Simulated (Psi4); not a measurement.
**PBE/def2-TZVP (density fitting with cc-pvtz-jkfit, sweep point 4) run of CH4Se (SMILES C[SeH])**

What is the vertical ionisation energy of CH4Se at PBE/def2-TZVP (density fitting with cc-pvtz-jkfit, sweep point 4)? 

The results are computed with Psi4 1.11.

6 further runs of the same task are left out: 2 for a known fault of the program, 4 that didn't finish.

### 1 The system as given

CH4Se: 6 atoms, total charge 0, spin state singlet. As SMILES, `C[SeH]`. Geometry: relaxed at PBE0-D4/def2-TZVP.

Bond lengths: C1–Se2 1.949 Å, C1–H3 1.087 Å, C1–H4 1.089 Å, C1–H5 1.088 Å, Se2–H6 1.468 Å. Angles: C1–Se2–H6 95.4°, Se2–C1–H3 110.6°, Se2–C1–H4 106.0°, Se2–C1–H5 110.6°, H3–C1–H4 109.3°, H3–C1–H5 110.9°, H4–C1–H5 109.3°.

### 2 A single-point energy at PBE/def2-TZVP (density fitting with cc-pvtz-jkfit, sweep point 4)

File calc.dat:

```
memory 1600 MB

molecule {
  C     -0.134400    -0.353500    -0.393800
  Se     0.854300     0.256800     1.170700
  H     -1.197900    -0.413200    -0.174800
  H      0.243900    -1.350000    -0.617200
  H      0.051300     0.300400    -1.242700
  H      0.182800     1.559600     1.257800
  units angstrom
  symmetry c1
}

set puream true
set scf_type df
set dft_radial_points 99
set dft_spherical_points 590
set df_basis_scf cc-pvtz-jkfit

result, w = energy('pbe/def2-TZVP', return_wfn=True)
```

Command:

```sh
$ psi4 -i calc.dat -o calc.out -n 1
```

calc.out:

```text
[...]
  Running in c1 symmetry.
[...]
  Nuclear repulsion =  100.472744601353170
[...]
  Multiplicity = 1
[...]
  Nalpha       = 22
  Nbeta        = 22
[...]
    Number of basis functions: 103
[...]
   @DF-RKS iter   1: -2440.66582647487257   -1.61920e+00   2.21476e-02 DIIS/ADIIS
[...]
   @DF-RKS iter   9: -2441.65188367889914   -1.31540e-08   4.92535e-07 DIIS
[...]
    Orbital Energies [Eh]
    ---------------------
    Doubly Occupied:
       1A   -452.092901     2A    -57.404843     3A    -51.554045
       4A    -51.552807     5A    -51.549852     6A     -9.908865
       7A     -7.536200     8A     -5.528626     9A     -5.524719
      10A     -5.515368    11A     -1.968049    12A     -1.967653
      13A     -1.960250    14A     -1.957341    15A     -1.955936
      16A     -0.691050    17A     -0.578456    18A     -0.395276
      19A     -0.382906    20A     -0.340120    21A     -0.292097
      22A     -0.195314
[...]
  @DF-RKS Final Energy: -2441.65188367889914
   => Energetics <=
    Nuclear Repulsion Energy =            100.4727446013531704
    One-Electron Energy =               -3597.0596160235409116
    Two-Electron Energy =                1148.5462502428711105
    DFT Exchange-Correlation Energy =     -93.6112624995821392
    Empirical Dispersion Energy =           0.0000000000000000
    VV10 Nonlocal Energy =                  0.0000000000000000
    Total Energy =                      -2441.6518836788991393
[...]
 Multipole Moments:
 ------------------------------------------------------------------------------------
     Multipole            Electronic (a.u.)      Nuclear  (a.u.)        Total (a.u.)
 ------------------------------------------------------------------------------------
 L = 1.  Multiply by 2.5417464519 to convert [e a0] to [Debye]
 Dipole X            :          4.7743225           -5.1333373           -0.3590148
 Dipole Y            :          1.5163757           -1.5188120           -0.0024363
 Dipole Z            :          6.5970262           -7.0183588           -0.4213326
 Magnitude           :                                                    0.5535511
[...]
```

Run time: 16 s. Hardware: 1 thread of Intel Xeon Platinum 8488C (Sapphire Rapids), shared host; peak memory 1.1 GiB.

### 3 The doublet cation, same level

File job.in:

```
memory 1600 mb

molecule system {
  1 2
  C     -0.134400    -0.353500    -0.393800
  Se     0.854300     0.256800     1.170700
  H     -1.197900    -0.413200    -0.174800
  H      0.243900    -1.350000    -0.617200
  H      0.051300     0.300400    -1.242700
  H      0.182800     1.559600     1.257800
  symmetry c1
}

set basis def2-TZVP
set reference uks
set puream true
set scf_type df
set dft_radial_points 99
set dft_spherical_points 590
set df_basis_scf cc-pvtz-jkfit
set maxiter 150

e_tot, wfn = energy("pbe", return_wfn=True)
print_variables()
```

Command:

```sh
$ psi4 -n 1 job.in job.out
```

job.out:

```text
[...]
  Running in c1 symmetry.
[...]
  Nuclear repulsion =  100.472744601353170
[...]
  Multiplicity = 2
[...]
  Nalpha       = 22
  Nbeta        = 21
[...]
    Number of basis functions: 103
[...]
   @DF-UKS iter   1: -2440.53189608628372   -1.48527e+00   2.08673e-02 ADIIS/DIIS
[...]
   @DF-UKS iter   9: -2441.32564212308444   -6.65987e-08   8.69381e-07 DIIS
[...]
   @S^2 Observed:                7.530601958E-01
[...]
    Orbital Energies [Eh]
    ---------------------
    Alpha Occupied:
       1A   -452.425462     2A    -57.734805     3A    -51.884761
       4A    -51.882586     5A    -51.881300     6A    -10.146664
       7A     -7.865785     8A     -5.857107     9A     -5.852456
      10A     -5.848375    11A     -2.295681    12A     -2.294877
      13A     -2.291799    14A     -2.288663    15A     -2.287628
      16A     -0.975416    17A     -0.841618    18A     -0.648374
      19A     -0.624534    20A     -0.590122    21A     -0.565047
      22A     -0.514154
    Alpha Virtual:
      23A     -0.276623    24A     -0.243689    25A     -0.148621
[...]
  @DF-UKS Final Energy: -2441.32564212308444
   => Energetics <=
    Nuclear Repulsion Energy =            100.4727446013531704
    One-Electron Energy =               -3583.7274188499704906
    Two-Electron Energy =                1135.2556812094819634
    DFT Exchange-Correlation Energy =     -93.3266490839485385
    Empirical Dispersion Energy =           0.0000000000000000
    VV10 Nonlocal Energy =                  0.0000000000000000
    Total Energy =                      -2441.3256421230844353
[...]
 Multipole Moments:
 ------------------------------------------------------------------------------------
     Multipole            Electronic (a.u.)      Nuclear  (a.u.)        Total (a.u.)
 ------------------------------------------------------------------------------------
 L = 1.  Multiply by 2.5417464519 to convert [e a0] to [Debye]
 Dipole X            :          4.5544197           -5.1333373           -0.5789176
 Dipole Y            :          1.6043277           -1.5188120            0.0855157
 Dipole Z            :          6.3986890           -7.0183588           -0.6196698
 Magnitude           :                                                    0.8523199
[...]
```

Run time: 21 s. Hardware: 1 thread of Intel Xeon Platinum 8488C (Sapphire Rapids), shared host; peak memory 1.1 GiB.

### 4 Outcome

Level: PBE/def2-TZVP (density fitting with cc-pvtz-jkfit, sweep point 4).

```
                                          quantity           value
                       singlet CH4Se: total energy  -2441.65188 Eh
                      singlet CH4Se: dipole moment          1.41 D
                        singlet CH4Se: HOMO energy        -5.31 eV
                        singlet CH4Se: LUMO energy        -0.75 eV
                      singlet CH4Se: HOMO–LUMO gap         4.56 eV
                      doublet cation: total energy  -2441.32564 Eh
doublet cation: HOMO energy (highest over α and β)       -13.99 eV
 doublet cation: LUMO energy (lowest over α and β)       -12.40 eV
                              doublet cation: ⟨S²⟩           0.753
vertical ionisation energy (to the doublet cation)        8.877 eV
```

What this shows: Removing an electron at fixed nuclei costs 8.88 eV (205 kcal/mol). −ε(HOMO) before ionisation, 5.31 eV, is 3.56 eV below this ionisation energy.
